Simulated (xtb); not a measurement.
# C3H9NSi (SMILES [H]/N=C/CC[SiH3]) at GFN0-xTB

What is the energy change on altering one bond length of C3H9NSi at GFN0-xTB? 

Program for the calculation: xtb 6.7.1.

12 further runs of the same task are left out: 12 set aside as unsound or not needed.

**1. The structure to begin with**

The species is C3H9NSi (14 atoms), meant as a singlet with charge 0. SMILES: `[H]/N=C/CC[SiH3]`. The shape is that of a GFN2-xTB optimisation. This is one conformer, not always the lowest.

Bond lengths: N1–C2 1.254 Å, C2–C3 1.492 Å, C3–C4 1.531 Å, C4–Si5 1.903 Å, N1–H6 1.018 Å, C2–H7 1.102 Å, C3–H8 1.093 Å, C3–H9 1.090 Å, C4–H10 1.092 Å, C4–H11 1.093 Å, Si5–H12 1.465 Å, Si5–H13 1.463 Å, Si5–H14 1.464 Å. Some angles: N1–C2–C3 120.8°, C2–C3–C4 110.4°, C3–C4–Si5 112.7°, N1–C2–H7 124.7°, C3–C2–H7 114.5°, C2–N1–H6 115.9°, C2–C3–H8 108.7°, C2–C3–H9 108.8°, C4–C3–H8 109.5°, C4–C3–H9 110.6°.

**2. Energy and gradient at GFN0-xTB**

.CHRG reads:

```
0
```

.UHF reads:

```
0
```

geom.xyz reads:

```xyz
14
start
N     -1.01964     2.53392     0.81134
C     -1.26292     1.34241     0.50732
C     -0.22467     0.28466     0.67442
C      0.11507    -0.34635    -0.67817
Si     1.42199    -1.72209    -0.53739
H     -1.77529     3.19687     0.65001
H     -2.21435     0.98480     0.08204
H     -0.61170    -0.48413     1.34879
H      0.66237     0.73162     1.12339
H      0.47077     0.43793    -1.34914
H     -0.79832    -0.74537    -1.12572
H      0.89144    -2.79707     0.30509
H      2.63905    -1.17860     0.06513
H      1.70619    -2.23859    -1.87711
```

On the command line:

```
xtb geom.xyz --json --gfn 0 --grad -P 1 > out.txt
```

Log:

```text
* xtb version 6.7.1
[...]
          :  # basis functions                  44          :
[...]
          :  # electrons                        30          :
[...]
 Zeroth order Hamiltonian       ...        0 min,  0.001 sec ( 12.125%)
[...]
         ::                     SUMMARY                     ::
         :::::::::::::::::::::::::::::::::::::::::::::::::::::
         :: total energy             -16.108976003445 Eh    ::
         :: gradient norm              0.030931776330 Eh/a0 ::
         :: HOMO-LUMO gap              4.063677253273 eV    ::
         ::.................................................::
         :: H0 energy                -16.213293277080 Eh    ::
         :: repulsion energy           0.228257248710 Eh    ::
         :: electrostat energy        -0.109662307552 Eh    ::
         :: -> Gsolv                   0.000000000000 Eh    ::
         ::    -> Gsasa                0.000000000000 Eh    ::
         ::    -> Gshift               0.000000000000 Eh    ::
         :: dispersion energy         -0.003673486803 Eh    ::
         :: short-range corr.         -0.010604180720 Eh    ::
         :: add. restraining           0.000000000000 Eh    ::
         :: total charge               0.000000000000 e     ::
         :::::::::::::::::::::::::::::::::::::::::::::::::::::
[...]
        15        2.0000           -0.4305109             -11.7148 (HOMO)
        16                         -0.2811735              -7.6511 (LUMO)
[...]
     #   Z          covCN         q      C6AA      α(0)
     1   7 N        1.777    -0.948    52.494    10.768
     2   6 C        2.816     0.332    22.563     7.758
     3   6 C        3.823    -0.098    25.025     7.206
     4   6 C        3.703    -0.461    34.736     8.525
     5  14 Si       3.644     0.506   137.501    21.702
     6   1 H        0.860     0.411     0.460     1.063
     7   1 H        0.923     0.026     2.642     2.542
     8   1 H        0.924     0.071     2.078     2.255
     9   1 H        0.925     0.140     1.458     1.888
    10   1 H        0.924     0.165     1.297     1.781
    11   1 H        0.924     0.139     1.470     1.896
    12   1 H        0.918    -0.095     5.378     3.627
    13   1 H        0.918    -0.091     5.251     3.584
    14   1 H        0.918    -0.097     5.452     3.652
[...]
          | TOTAL ENERGY              -16.108976003445 Eh   |
          | GRADIENT NORM               0.030931776330 Eh/α |
          | HOMO-LUMO GAP               4.063677253273 eV   |
           -------------------------------------------------
[...]
```

Standard error:

```text
normal termination of xtb
```

It took 0.042 s on 1 thread of Intel Xeon Platinum 8259CL at 2.50GHz (Skylake/Cascade Lake), shared host.

**3. The distorted shape**

.CHRG is that of step 2.

.UHF is that of step 2.

geom.xyz reads:

```xyz
14

N     -0.946651     2.891397     0.902552
C     -1.262920     1.342410     0.507320
C     -0.224670     0.284660     0.674420
C      0.115070    -0.346350    -0.678170
Si     1.421990    -1.722090    -0.537390
H     -1.702301     3.554347     0.741222
H     -2.214350     0.984800     0.082040
H     -0.611700    -0.484130     1.348790
H      0.662370     0.731620     1.123390
H      0.470770     0.437930    -1.349140
H     -0.798320    -0.745370    -1.125720
H      0.891440    -2.797070     0.305090
H      2.639050    -1.178600     0.065130
H      1.706190    -2.238590    -1.877110
```

On the command line:

```
xtb geom.xyz --grad --gfn 0 > geom.out
```

Log:

```text
* xtb version 6.7.1
[...]
          :  # basis functions                  44          :
[...]
          :  # electrons                        30          :
[...]
 Zeroth order Hamiltonian       ...        0 min,  0.001 sec ( 11.860%)
[...]
         ::                     SUMMARY                     ::
         :::::::::::::::::::::::::::::::::::::::::::::::::::::
         :: total energy             -16.028295407487 Eh    ::
         :: gradient norm              0.176693569555 Eh/a0 ::
         :: HOMO-LUMO gap              2.446176349685 eV    ::
         ::.................................................::
         :: H0 energy                -16.101645358273 Eh    ::
         :: repulsion energy           0.186523896682 Eh    ::
         :: electrostat energy        -0.104660925204 Eh    ::
         :: -> Gsolv                   0.000000000000 Eh    ::
         ::    -> Gsasa                0.000000000000 Eh    ::
         ::    -> Gshift               0.000000000000 Eh    ::
         :: dispersion energy         -0.003586753761 Eh    ::
         :: short-range corr.         -0.004926266930 Eh    ::
         :: add. restraining           0.000000000000 Eh    ::
         :: total charge               0.000000000000 e     ::
         :::::::::::::::::::::::::::::::::::::::::::::::::::::
[...]
        15        2.0000           -0.4345958             -11.8260 (HOMO)
        16                         -0.3447004              -9.3798 (LUMO)
[...]
     #   Z          covCN         q      C6AA      α(0)
     1   7 N        1.732    -0.836    46.918    10.171
     2   6 C        2.778     0.198    25.118     8.182
     3   6 C        3.816    -0.105    25.174     7.229
     4   6 C        3.703    -0.454    34.521     8.498
     5  14 Si       3.644     0.505   137.520    21.703
     6   1 H        0.860     0.406     0.469     1.073
     7   1 H        0.923     0.044     2.392     2.419
     8   1 H        0.924     0.077     2.008     2.216
     9   1 H        0.925     0.137     1.485     1.906
    10   1 H        0.924     0.164     1.301     1.784
    11   1 H        0.924     0.140     1.459     1.889
    12   1 H        0.918    -0.093     5.325     3.609
    13   1 H        0.918    -0.089     5.187     3.562
    14   1 H        0.918    -0.095     5.395     3.633
[...]
          | TOTAL ENERGY              -16.028295407487 Eh   |
          | GRADIENT NORM               0.176693569555 Eh/α |
          | HOMO-LUMO GAP               2.446176349685 eV   |
           -------------------------------------------------
[...]
```

Standard error:

```text
normal termination of xtb
```

It took 0.042 s on 1 thread of Intel Xeon Platinum 8259CL at 2.50GHz (Skylake/Cascade Lake), shared host.

**4. Outcome**

Level: GFN0-xTB.

```
                                                         quantity         value
                                        first shape: total energy  -16.10898 Eh
                                       first shape: dipole moment        3.01 D
                                         first shape: HOMO energy     -11.71 eV
                                         first shape: LUMO energy      -7.65 eV
                                       first shape: HOMO–LUMO gap       4.06 eV
                                   first shape: dispersion energy  -9.64 kJ/mol
                            first shape: largest force on an atom    1.181 eV/Å
                      first shape: mean polarisability (D4 model)    78.2 bohr³
                                    distorted shape: total energy  -16.02830 Eh
                                   distorted shape: dipole moment        7.31 D
                                     distorted shape: HOMO energy     -11.83 eV
                                     distorted shape: LUMO energy      -9.38 eV
                                   distorted shape: HOMO–LUMO gap       2.45 eV
                               distorted shape: dispersion energy  -9.42 kJ/mol
                        distorted shape: largest force on an atom    7.186 eV/Å
                  distorted shape: mean polarisability (D4 model)    77.9 bohr³
energy change with the N1–C2 bond stretched from 1.254 to 1.630 Å      2.195 eV
```

What this shows: With the N1–C2 bond stretched from 1.254 to 1.630 Å the energy rises by 2.20 eV (212 kJ/mol). The first shape isn't relaxed at this level, so the change isn't measured from a minimum. The largest force (first shape) is 1.18 eV/Å: the shape isn't a stationary point for this species at this level.
